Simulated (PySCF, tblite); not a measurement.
# C6H12AlF: geometry, infrared bands and NMR shifts

What infrared bands and NMR shifts should C6H12AlF (`C[C@@H]1CCC[C@H]1[AlH][F]`) show?

Programs: tblite 0.8.0 and PySCF 2.14.0, with density-fitted response routines of our own. Each step states its level of theory. These are calculated values for one molecule in the gas phase, unless marked as measured. Atoms are numbered from 0 throughout.

## Step 1: The starting structure

20 atoms, charge 0, multiplicity 1; geometry from: force field or distance geometry start.

Bonds of the start (Å): C0–C1 1.49, C1–C2 1.53, C2–C3 1.52, C3–C4 1.52, C4–C5 1.51, C5–Al6 1.96, Al6–F7 1.82, C5–C1 1.52, C0–H8 1.10, C0–H9 1.12, C0–H10 1.13, C1–H11 1.09, C2–H12 1.10, C2–H13 1.09, C3–H14 1.09, C3–H15 1.12, C4–H16 1.11, C4–H17 1.10, C5–H18 1.12, Al6–H19 1.60.

## Step 2: Relaxing the molecule with GFN2-xTB

Job settings and geometry (Å):

```
{"job": {"kind": "relax", "xc": "GFN2-xTB", "basis": "xTB"}, "charge": 0, "multiplicity": 1}
C     -1.458300     1.343400     0.745200
C     -0.734100     0.390100    -0.141800
C     -1.205100    -1.055800     0.031600
C     -0.162000    -1.751600    -0.822000
C      1.100600    -0.909300    -0.714800
C      0.698900     0.133400     0.305300
Al     1.846900     1.725300     0.345100
F      2.841500     1.968500     1.855600
H     -0.828200     2.138000     1.164800
H     -1.934700     0.765900     1.576800
H     -2.265300     1.832500     0.126400
H     -0.716000     0.692600    -1.193800
H     -2.241000    -1.206100    -0.311200
H     -1.027700    -1.311400     1.074800
H     -0.480600    -1.887500    -1.858500
H      0.082800    -2.739600    -0.366000
H      1.235800    -0.374200    -1.673300
H      1.980300    -1.500400    -0.422700
H      0.678600    -0.389100     1.290100
H      2.582400     2.146100    -1.014700
```

Run with:

```sh
> OMP_NUM_THREADS=1 python probes_run.py task.json out
```

One launch serves the whole session: the jobs run in the order shown.

Standard output:

```text
step      E/eV     max force
  0    -675.46189    3.008
  1    -675.81200    2.124
  2    -676.01871    1.398
  3    -676.08553    1.019
  4    -676.19298    0.581
  5    -676.22464    0.561
  6    -676.27731    0.462
  7    -676.29692    0.342
  8    -676.31184    0.307
  9    -676.32152    0.335
 10    -676.33260    0.321
 11    -676.34605    0.258
 12    -676.35947    0.260
 13    -676.36936    0.226
 14    -676.37643    0.199
 15    -676.38244    0.153
 16    -676.38800    0.142
 17    -676.39288    0.155
 18    -676.39748    0.143
 19    -676.40248    0.154
 20    -676.40781    0.159
 21    -676.41305    0.225
 22    -676.41875    0.251
 23    -676.42582    0.227
 24    -676.43424    0.213
 25    -676.44293    0.199
 26    -676.45064    0.200
 27    -676.45774    0.206
 28    -676.46534    0.197
 29    -676.47264    0.206
 30    -676.47803    0.172
 31    -676.48157    0.151
 32    -676.48441    0.109
 33    -676.48711    0.114
 34    -676.48945    0.132
 35    -676.49096    0.136
 36    -676.49216    0.104
 37    -676.49327    0.088
 38    -676.49521    0.085
 39    -676.49623    0.085
 40    -676.49780    0.096
 41    -676.49893    0.097
 42    -676.50037    0.094
 43    -676.50189    0.109
 44    -676.50341    0.106
 45    -676.50458    0.105
 46    -676.50550    0.075
 47    -676.50639    0.100
 48    -676.50741    0.103
 49    -676.50840    0.067
 50    -676.50923    0.065
 51    -676.51000    0.073
 52    -676.51089    0.073
 53    -676.51187    0.077
 54    -676.51270    0.064
 55    -676.51321    0.046
 56    -676.51351    0.040
 57    -676.51376    0.035
 58    -676.51404    0.036
 59    -676.51433    0.036
 60    -676.51456    0.030
 61    -676.51472    0.026
 62    -676.51482    0.020
 63    -676.51491    0.019
 64    -676.51501    0.020
 65    -676.51510    0.022
 66    -676.51521    0.026
 67    -676.51533    0.026
 68    -676.51545    0.024
 69    -676.51557    0.026
 70    -676.51569    0.025
 71    -676.51584    0.029
 72    -676.51599    0.030
 73    -676.51617    0.031
 74    -676.51642    0.037
 75    -676.51675    0.042
 76    -676.51713    0.043
 77    -676.51749    0.044
 78    -676.51779    0.038
 79    -676.51808    0.036
 80    -676.51840    0.037
 81    -676.51868    0.029
 82    -676.51885    0.026
 83    -676.51894    0.019
 84    -676.51901    0.016
 85    -676.51907    0.017
 86    -676.51912    0.015
 87    -676.51915    0.013
 88    -676.51918    0.013
 89    -676.51924    0.018
 90    -676.51931    0.020
 91    -676.51939    0.022
 92    -676.51945    0.016
 93    -676.51948    0.014
 94    -676.51951    0.013
 95    -676.51954    0.009
```

The steps of the relaxation: (not every step is listed)

```tsv
step	energy from step 0 (eV)	largest force (eV/Å)
0	0.0000	3.0076
1	-0.3501	2.1237
2	-0.5568	1.3979
3	-0.6236	1.0188
4	-0.7311	0.5808
5	-0.7627	0.5613
6	-0.8154	0.4621
7	-0.8350	0.3424
8	-0.8499	0.3075
16	-0.9261	0.1416
24	-0.9724	0.2126
32	-1.0225	0.1086
40	-1.0359	0.0959
48	-1.0455	0.1033
56	-1.0516	0.0396
64	-1.0531	0.0205
72	-1.0541	0.0304
80	-1.0565	0.0369
88	-1.0573	0.0135
90	-1.0574	0.0201
91	-1.0575	0.0221
92	-1.0576	0.0160
93	-1.0576	0.0136
94	-1.0576	0.0129
95	-1.0576	0.0094
```

Close pairs (by a distance rule), those that changed most:

```tsv
bond	before (Å)	after (Å)	change (Å)
Al6–F7	1.825	1.649	-0.176
Al6–H19	1.602	1.532	-0.071
C0–H10	1.128	1.088	-0.041
C5–Al6	1.963	1.997	+0.034
C0–H9	1.119	1.088	-0.031
C0–C1	1.490	1.518	+0.028
C3–H15	1.115	1.090	-0.025
C4–C5	1.513	1.537	+0.024
```

The next job starts from the end point, and lists it.

## Step 3: Harmonic vibrations with GFN2-xTB

Job settings and geometry (Å):

```
{"job": {"kind": "ir", "xc": "GFN2-xTB", "basis": "xTB"}, "charge": 0, "multiplicity": 1}
C     -1.337253     1.294348     0.967470
C     -0.628848     0.408971    -0.042179
C     -1.287574    -0.951728    -0.281916
C     -0.166094    -1.851242    -0.830706
C      1.147239    -1.077040    -0.605763
C      0.798701     0.028837     0.402948
Al     1.912396     1.679612     0.257268
F      2.500315     2.614226     1.481900
H     -0.741014     2.198148     1.138319
H     -1.453008     0.779723     1.919163
H     -2.320794     1.593856     0.612154
H     -0.565948     0.942281    -1.000794
H     -2.131764    -0.883200    -0.967384
H     -1.657079    -1.342840     0.667793
H     -0.313557    -2.065710    -1.889099
H     -0.146819    -2.804661    -0.302508
H      1.475831    -0.621297    -1.544843
H      1.950090    -1.722719    -0.249450
H      0.720317    -0.422164     1.405044
H      2.239715     2.213277    -1.140451
```

Standard output:

```text
mode    cm-1     km/mol
  1     -11.2      0.94
  2      44.6      0.50
  3      64.6      0.25
  4      70.7      0.35
  5     163.4      6.76
  6     200.7      7.30
  7     225.8      0.65
  8     298.2     10.86
  9     392.5     18.00
 10     427.2    131.65
 11     488.2     23.84
 12     594.4     42.14
 13     614.0     98.43
 14     693.5     32.89
 15     798.9    144.73
 16     808.4     68.77
 17     862.0      5.78
 18     905.1      3.75
 19     944.5      1.96
 20     972.6      0.73
 21     980.3      1.58
 22    1027.0      7.02
 23    1058.4      6.89
 24    1079.3      7.72
 25    1104.0      9.70
 26    1130.2      3.60
 27    1157.0      2.68
 28    1185.9      0.92
 29    1220.1      0.63
 30    1222.3      1.66
 31    1235.5      1.37
 32    1283.5      0.77
 33    1302.7      1.84
 34    1309.8      2.00
 35    1318.1      2.53
 36    1342.3      3.65
 37    1406.3      2.86
 38    1480.8      0.31
 39    1482.0      1.37
 40    1490.3      0.63
 41    1492.6      1.73
 42    1509.3      0.26
 43    1838.0    299.64
 44    2843.6     45.38
 45    2876.1     39.24
 46    2921.7     80.83
 47    2930.9     30.00
 48    2971.9      5.26
 49    2986.3     31.23
 50    2993.1     63.02
 51    2999.5     63.64
 52    3006.5     62.88
 53    3025.6     39.91
 54    3030.8     30.79
```

Which atoms move in the most intense modes:

```tsv
cm⁻¹	km/mol	atoms
427	131.7	H19 60 %, Al6 22 %
614	98.4	H19 64 %
799	144.7	Al6 30 %, F7 30 %
808	68.8	Al6 16 %, F7 14 %, H14 13 %, H15 12 %
1838	299.6	H19 96 %
2922	80.8	H8 92 %
2993	63.0	H14 42 %, H13 21 %, H17 14 %
3000	63.6	H12 54 %, H15 28 %
```

## Step 4: Nuclear shieldings: PBE0/pcSseg-1

Same as in step 3 but for these lines:

```diff
@@ -1,2 +1,2 @@
-{"job": {"kind": "ir", "xc": "GFN2-xTB", "basis": "xTB"}, "charge": 0, "multiplicity": 1}
+{"job": {"kind": "nmr", "xc": "PBE0", "basis": "pcSseg-1"}, "charge": 0, "multiplicity": 1}
 C     -1.337253     1.294348     0.967470
```

Level: GIAO PBE0/pcSseg-1 NMR shielding, non-relativistic, gas phase.

Standard output:

```text
coarse grid: 16672 points
cycle   1  E = -577.4946238857  dE =  6.818e-01  |g| = 7.301e-01  |ddm| = 3.927e+00
cycle   2  E = -577.3746965746  dE =  1.199e-01  |g| = 1.138e+00  |ddm| = 1.333e+00
cycle   3  E = -577.6023981320  dE = -2.277e-01  |g| = 8.971e-02  |ddm| = 8.203e-01
cycle   4  E = -577.6037647728  dE = -1.367e-03  |g| = 4.123e-02  |ddm| = 9.485e-02
cycle   5  E = -577.6041189885  dE = -3.542e-04  |g| = 9.725e-03  |ddm| = 4.114e-02
cycle   6  E = -577.6041391604  dE = -2.017e-05  |g| = 3.190e-03  |ddm| = 1.256e-02
cycle   7  E = -577.6041415600  dE = -2.400e-06  |g| = 3.319e-04  |ddm| = 2.664e-03
final grid: 155208 points
cycle   8  E = -577.6593681993  dE = -5.632e-05  |g| = 8.833e-03  |ddm| = 3.826e-02
cycle   9  E = -577.6593538224  dE =  1.438e-05  |g| = 1.162e-02  |ddm| = 1.928e-02
cycle  10  E = -577.6593889425  dE = -3.512e-05  |g| = 9.446e-04  |ddm| = 1.136e-02
cycle  11  E = -577.6593891204  dE = -1.779e-07  |g| = 2.816e-04  |ddm| = 9.972e-04
cycle  12  E = -577.6593891365  dE = -1.614e-08  |g| = 7.592e-05  |ddm| = 2.537e-04
cycle  13  E = -577.6593891374  dE = -8.877e-10  |g| = 2.959e-05  |ddm| = 7.858e-05
converged SCF energy = -577.6593891374

GIAO shielding tensors (ppm)
atom      isotropic    diamagn.    paramagn.     s11        s22        s33       span
  0 C      162.616     245.903     -83.286    147.111    155.857    184.882     37.771
  1 C      146.874     249.125    -102.250    119.047    154.190    167.386     48.339
  2 C      149.940     247.046     -97.106    122.968    150.892    175.960     52.992
  3 C      157.217     247.263     -90.046    119.776    174.517    177.359     57.583
  4 C      157.586     247.062     -89.477    126.800    170.931    175.026     48.226
  5 C      144.686     253.192    -108.506    117.084    148.199    168.774     51.690
  6 Al     372.274     794.394    -422.121    296.852    338.833    481.136    184.285
  7 F      300.380     468.785    -168.405    182.342    349.508    369.288    186.946
  8 H       30.620      30.308       0.312     24.986     29.783     37.092     12.106
  9 H       30.828      30.366       0.462     27.478     28.598     36.409      8.930
 10 H       30.116      29.173       0.943     25.370     27.320     37.659     12.289
 11 H       30.125      33.889      -3.764     27.578     28.034     34.762      7.185
 12 H       29.773      30.610      -0.837     25.004     27.815     36.501     11.497
 13 H       30.757      31.575      -0.818     25.684     29.879     36.708     11.024
 14 H       29.804      29.676       0.127     24.367     27.730     37.315     12.948
 15 H       29.812      29.673       0.138     24.520     27.767     37.148     12.628
 16 H       30.068      31.278      -1.210     24.688     28.899     36.617     11.930
 17 H       29.981      30.103      -0.122     24.535     27.837     37.572     13.036
 18 H       31.065      33.476      -2.411     28.233     29.733     35.231      6.998
 19 H       27.247      29.530      -2.283     23.142     25.020     33.579     10.437
```

Run time: 68 s. Hardware: 1 thread of Arm Neoverse N1, shared host; peak memory 0.93 GiB.

The references, computed at this level on geometries of the same kind, shield at (ppm): 1H TMS 31.72, 13C TMS 186.9, 19F CFCl3 170.9, 27Al AlH4- 490.0. Their shielding less the atom's gives the shift. The references are single molecules in the gas phase, so shifts against H2O, NH3, PH3, H3PO4 or CFCl3 are not on the usual liquid scales and can be off by tens of ppm. Shifts against hydride references such as AlH4− lie on their own scale. Atoms listed in one row are averaged.

```tsv
atoms	environment	σ (ppm)	δ (ppm)
C5	sp3 CH bonded to Al	144.7	42.2
C1	sp3 CH in a ring	146.9	40.1
C2	sp3 CH2 in a ring	149.9	37.0
C3	sp3 CH2 in a ring	157.2	29.7
C4	sp3 CH2 in a ring	157.6	29.3
C0	methyl carbon	162.6	24.3
H19	hydrogen on an aluminium bonded to C, F	27.25	4.47
H12	hydrogen on an sp3 CH2 in a ring	29.77	1.94
H14	hydrogen on an sp3 CH2 in a ring	29.80	1.91
H15	hydrogen on an sp3 CH2 in a ring	29.81	1.91
H17	hydrogen on an sp3 CH2 in a ring	29.98	1.74
H16	hydrogen on an sp3 CH2 in a ring	30.07	1.65
H11	hydrogen on an sp3 CH in a ring	30.12	1.59
H8, H9, H10	hydrogen on a methyl carbon	30.52	1.20
H13	hydrogen on an sp3 CH2 in a ring	30.76	0.96
H18	hydrogen on an sp3 CH bonded to Al	31.07	0.65
Al6	aluminium bonded to C, F, H	372.3	117.7
F7	fluorine bonded to Al	300.4	-129.4
```

Charges from the same density, by scheme (e):

```tsv
atoms	Mulliken	IAO	Hirshfeld	ESP fit
C0	-0.16	-0.41	-0.11	-0.88
C1	-0.40	-0.09	-0.03	0.50
C2	-0.14	-0.26	-0.07	0.02
C3	-0.21	-0.27	-0.07	-0.25
C4	-0.16	-0.25	-0.07	0.23
C5	-0.56	-0.46	-0.17	-0.61
Al6	1.07	1.10	0.60	1.03
F7	-0.51	-0.56	-0.31	-0.48
```

Mayer bond orders: C0–C1 1.04, C1–C2 1.01, C2–C3 1.04, C3–C4 1.03, C4–C5 1.02, C5–Al6 0.81, Al6–F7 0.87, C5–C1 0.96.

Ring of atoms C1, C2, C3, C4, C5: NICS(0) -6.0, NICS(1) -4.6, NICS(1)zz -4.1 ppm (means of both faces).

## Step 5: Outcome

| quantity | value |
| --- | --- |
| strongest single infrared mode (GFN2-xTB) | 1838 cm⁻¹, 300 km/mol |
| zero-point energy (GFN2-xTB) | 102.7 kcal/mol |
| 13C shifts against TMS (PBE0/pcSseg-1) | 42.2, 40.1, 37.0, 29.7, 29.3, 24.3 ppm |
| 1H shifts against TMS (PBE0/pcSseg-1, means over atoms taken as alike) | 4.47, 1.94, 1.91, 1.91, 1.74, 1.65, 1.59, 1.20, 0.96, 0.65 ppm |
| 27Al shifts against AlH4- (PBE0/pcSseg-1) | 117.7 ppm |
| 19F shifts against CFCl3 (PBE0/pcSseg-1) | -129.4 ppm |

What this shows: Over 95 steps the energy fell by 1.058 eV; of the close pairs, Al6–F7 changed most, 1.825 to 1.649 Å. The lowest mode is slightly imaginary (11i cm⁻¹), a soft motion within the noise of the Hessian, so the minimum is not strictly shown. The strongest single mode, at 1838 cm⁻¹, moves mainly H19. Unscaled tight-binding wavenumbers are off by several per cent, some by more. Its intensities can rank the bands wrongly.
